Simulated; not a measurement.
# Alloy of Ga2O3 and Al2O3 (6 of 48 Ga sites exchanged), 120 atoms

How does this alloy cell relax, and what gap do PBEsol and r²SCAN give?

All numbers are computed with an electronic-structure code (PAW, plane waves).

**1. The system as built**

120 atoms (42 Ga, 72 O, 6 Al); a = 12.222 Å, b = 9.096 Å, c = 11.579 Å, α = 90.00°, β = 103.76°, γ = 90.00°. All atoms were shaken off their sites by about 0.02 Å along each axis.

Steps to follow: (2) PBEsol cell relaxation at the single k point (¼, ¼, ¼), on 1 × NVIDIA H100 80GB HBM3 with 4 threads of AMD EPYC 7R13; (3) r²SCAN single point at the single k point (¼, ¼, ¼), on 1 × NVIDIA H100 80GB HBM3 with 4 threads of AMD EPYC 7R13.

**2. Relaxing cell and atoms with PBEsol**

Input file in.yaml:

```yaml
crystal:
  lattice:
    - [12.221680, 0.000000, -0.002817]
    - [0.000000, 9.095652, 0.000000]
    - [-2.751713, 0.000000, 11.247136]
  atoms:
    - { symbol: Ga, position: [0.410931, 0.167226, 0.104104] }
    - { symbol: Ga, position: [0.410792, 0.166952, 0.602169] }
    - { symbol: Ga, position: [0.411873, 0.501084, 0.103397] }
    - { symbol: Ga, position: [0.407612, 0.500703, 0.604765] }
    - { symbol: Ga, position: [0.411749, 0.832395, 0.102485] }
    - { symbol: Ga, position: [0.408227, 0.829496, 0.599712] }
    - { symbol: Ga, position: [0.157640, 0.163867, 0.157714] }
    - { symbol: Ga, position: [0.161433, 0.166016, 0.660375] }
    - { symbol: Ga, position: [0.157695, 0.498923, 0.155145] }
    - { symbol: Ga, position: [0.157886, 0.499250, 0.658601] }
    - { symbol: Ga, position: [0.156492, 0.833679, 0.156752] }
    - { symbol: Ga, position: [0.158177, 0.836434, 0.655633] }
    - { symbol: Ga, position: [0.088631, 0.997909, 0.895587] }
    - { symbol: Ga, position: [0.091196, 0.334184, 0.898355] }
    - { symbol: Ga, position: [0.090306, 0.667086, 0.897177] }
    - { symbol: Ga, position: [0.908521, 0.001704, 0.602549] }
    - { symbol: Ga, position: [0.909715, 0.334938, 0.102534] }
    - { symbol: Ga, position: [0.908113, 0.334050, 0.599223] }
    - { symbol: Ga, position: [0.908865, 0.665382, 0.105477] }
    - { symbol: Ga, position: [0.910811, 0.667228, 0.600042] }
    - { symbol: Ga, position: [0.655274, 0.998135, 0.160471] }
    - { symbol: Ga, position: [0.659342, 0.001333, 0.659491] }
    - { symbol: Ga, position: [0.658036, 0.337036, 0.159105] }
    - { symbol: Ga, position: [0.656872, 0.333645, 0.657490] }
    - { symbol: Ga, position: [0.657498, 0.666697, 0.157653] }
    - { symbol: Ga, position: [0.656875, 0.665571, 0.656285] }
    - { symbol: Ga, position: [0.339418, 0.001379, 0.343116] }
    - { symbol: Ga, position: [0.338481, 0.001019, 0.840816] }
    - { symbol: Ga, position: [0.343385, 0.332755, 0.344120] }
    - { symbol: Ga, position: [0.339740, 0.329900, 0.844632] }
    - { symbol: Ga, position: [0.339560, 0.665817, 0.344226] }
    - { symbol: Ga, position: [0.344749, 0.665304, 0.842626] }
    - { symbol: Ga, position: [0.591111, 0.170448, 0.398576] }
    - { symbol: Ga, position: [0.594272, 0.169176, 0.900709] }
    - { symbol: Ga, position: [0.593565, 0.503684, 0.400128] }
    - { symbol: Ga, position: [0.593464, 0.498814, 0.899640] }
    - { symbol: Ga, position: [0.589050, 0.833751, 0.395227] }
    - { symbol: Ga, position: [0.589518, 0.835635, 0.903100] }
    - { symbol: Ga, position: [0.841682, 0.166146, 0.844941] }
    - { symbol: Ga, position: [0.840279, 0.497956, 0.344144] }
    - { symbol: Ga, position: [0.841051, 0.504502, 0.843657] }
    - { symbol: Ga, position: [0.837001, 0.833172, 0.838038] }
    - { symbol: O, position: [0.336749, 0.167681, 0.444255] }
    - { symbol: O, position: [0.335981, 0.164012, 0.944930] }
    - { symbol: O, position: [0.332619, 0.495806, 0.446203] }
    - { symbol: O, position: [0.337281, 0.500064, 0.943402] }
    - { symbol: O, position: [0.333893, 0.831301, 0.448431] }
    - { symbol: O, position: [0.337541, 0.831061, 0.944949] }
    - { symbol: O, position: [0.327393, 0.166627, 0.217914] }
    - { symbol: O, position: [0.327716, 0.166780, 0.720756] }
    - { symbol: O, position: [0.330233, 0.503292, 0.222041] }
    - { symbol: O, position: [0.324154, 0.501556, 0.720634] }
    - { symbol: O, position: [0.326620, 0.832492, 0.215060] }
    - { symbol: O, position: [0.328147, 0.839915, 0.718147] }
    - { symbol: O, position: [0.007631, 0.166224, 0.371601] }
    - { symbol: O, position: [0.006129, 0.168970, 0.874427] }
    - { symbol: O, position: [0.001911, 0.498912, 0.372752] }
    - { symbol: O, position: [0.002965, 0.502690, 0.872655] }
    - { symbol: O, position: [0.004089, 0.829744, 0.375258] }
    - { symbol: O, position: [0.003069, 0.834605, 0.872905] }
    - { symbol: O, position: [0.164717, 0.995829, 0.050647] }
    - { symbol: O, position: [0.164578, 0.001874, 0.555011] }
    - { symbol: O, position: [0.166601, 0.335022, 0.055569] }
    - { symbol: O, position: [0.165949, 0.330035, 0.553587] }
    - { symbol: O, position: [0.163207, 0.665484, 0.054259] }
    - { symbol: O, position: [0.167317, 0.661631, 0.554090] }
    - { symbol: O, position: [0.834768, 0.003626, 0.446086] }
    - { symbol: O, position: [0.836426, 0.996608, 0.944242] }
    - { symbol: O, position: [0.836066, 0.331958, 0.445817] }
    - { symbol: O, position: [0.836737, 0.333441, 0.947841] }
    - { symbol: O, position: [0.835063, 0.661697, 0.447737] }
    - { symbol: O, position: [0.836307, 0.666367, 0.946337] }
    - { symbol: O, position: [0.172852, 0.995488, 0.280706] }
    - { symbol: O, position: [0.175386, 0.998474, 0.780213] }
    - { symbol: O, position: [0.171825, 0.335287, 0.279942] }
    - { symbol: O, position: [0.174436, 0.330801, 0.782107] }
    - { symbol: O, position: [0.170157, 0.668140, 0.281644] }
    - { symbol: O, position: [0.175090, 0.664147, 0.782845] }
    - { symbol: O, position: [0.826084, 0.996258, 0.217004] }
    - { symbol: O, position: [0.825731, 0.000422, 0.717128] }
    - { symbol: O, position: [0.827613, 0.328858, 0.216873] }
    - { symbol: O, position: [0.827098, 0.335822, 0.716923] }
    - { symbol: O, position: [0.825847, 0.664986, 0.220728] }
    - { symbol: O, position: [0.825382, 0.663315, 0.717234] }
    - { symbol: O, position: [0.500086, 0.998577, 0.127674] }
    - { symbol: O, position: [0.493695, 0.001018, 0.625353] }
    - { symbol: O, position: [0.496630, 0.330229, 0.127337] }
    - { symbol: O, position: [0.493670, 0.330421, 0.626700] }
    - { symbol: O, position: [0.495915, 0.665184, 0.127080] }
    - { symbol: O, position: [0.498879, 0.668123, 0.626252] }
    - { symbol: O, position: [0.502517, 0.996724, 0.372276] }
    - { symbol: O, position: [0.503957, 0.999808, 0.874167] }
    - { symbol: O, position: [0.507538, 0.331884, 0.371201] }
    - { symbol: O, position: [0.505835, 0.329930, 0.871095] }
    - { symbol: O, position: [0.502945, 0.667586, 0.370430] }
    - { symbol: O, position: [0.504766, 0.669230, 0.870707] }
    - { symbol: O, position: [0.662859, 0.163529, 0.055437] }
    - { symbol: O, position: [0.666550, 0.170084, 0.551776] }
    - { symbol: O, position: [0.665557, 0.501397, 0.054328] }
    - { symbol: O, position: [0.663903, 0.497082, 0.552987] }
    - { symbol: O, position: [0.666112, 0.830257, 0.055202] }
    - { symbol: O, position: [0.666015, 0.834669, 0.554189] }
    - { symbol: O, position: [0.671605, 0.166829, 0.280048] }
    - { symbol: O, position: [0.672651, 0.163929, 0.781234] }
    - { symbol: O, position: [0.673209, 0.498929, 0.278703] }
    - { symbol: O, position: [0.673116, 0.498064, 0.779717] }
    - { symbol: O, position: [0.673791, 0.835540, 0.281685] }
    - { symbol: O, position: [0.673848, 0.834541, 0.783181] }
    - { symbol: O, position: [0.994133, 0.165414, 0.127278] }
    - { symbol: O, position: [0.993979, 0.165587, 0.627504] }
    - { symbol: O, position: [0.994822, 0.503567, 0.127119] }
    - { symbol: O, position: [0.995212, 0.499945, 0.630866] }
    - { symbol: O, position: [0.996637, 0.836026, 0.126369] }
    - { symbol: O, position: [0.994674, 0.833544, 0.625418] }
    - { symbol: Al, position: [0.091643, 0.999884, 0.398045] }
    - { symbol: Al, position: [0.087797, 0.335462, 0.398041] }
    - { symbol: Al, position: [0.092286, 0.665723, 0.398910] }
    - { symbol: Al, position: [0.906507, 0.998865, 0.101169] }
    - { symbol: Al, position: [0.842970, 0.164592, 0.344372] }
    - { symbol: Al, position: [0.840867, 0.834477, 0.342220] }
  symmetry: { detect: false }
kpoints:
  mp_grid: { grid: [1, 1, 1], shift: [0.25, 0.25, 0.25] }
hamiltonian:
  xc: pbesol
scf:
  occupations: { method: fermi_dirac, width: 0.01 }
relax:
  f_tol: 0.03
  max_steps: 80
  escape_saddle: false
  adjacent_minimum: "off"
  cell: { fix: [alpha, beta, gamma] }
output:
  forces: true
  eigenvalues: true
  populations: true
  write_density: true
  write_potential: true
  elf: true
  volumetric_format: npy
```

The run is started by

```sh
dft run in.yaml --threads 4 --pin off --max-ram 42750MiB --runs-dir r --events-out ev --progress --plain --backend cuda --devices 0, --max-vram 37GiB
```

After this run come: r²SCAN on the final geometry.

**Question.** What will these runs give? Wanted: for each run, top filled to lowest empty.

**Answer**, as computed:

| level | time | top filled to lowest empty (eV) |
| --- | --- | --- |
| PBEsol, relaxation | 16 s (GPU) | 3.33 |
| r²SCAN | 10 s (GPU) | 4.05 |

| quantity | value |
| --- | --- |
| relaxation | 5 recorded steps, 2.06 eV gained |
| largest shift | 0.14 Å (O71 and others alike) |
| relaxed cell | a = 12.226 Å, b = 9.097 Å, c = 11.578 Å, α = 90.00°, β = 103.76°, γ = 90.00° |
| mean bonds | Al–O 1.856, Ga–O 1.942 Å |

**Reading.** Relaxation gains 2.06 eV, with shifts up to 0.14 Å (O71 and others alike), while the volume changes by +0.0 %. The mean lengths of the listed bonds run from Al–O 1.86 Å to Ga–O 1.94 Å. With one k point the spacing samples only the states that fold onto it, so it can exceed the gap over the zone.
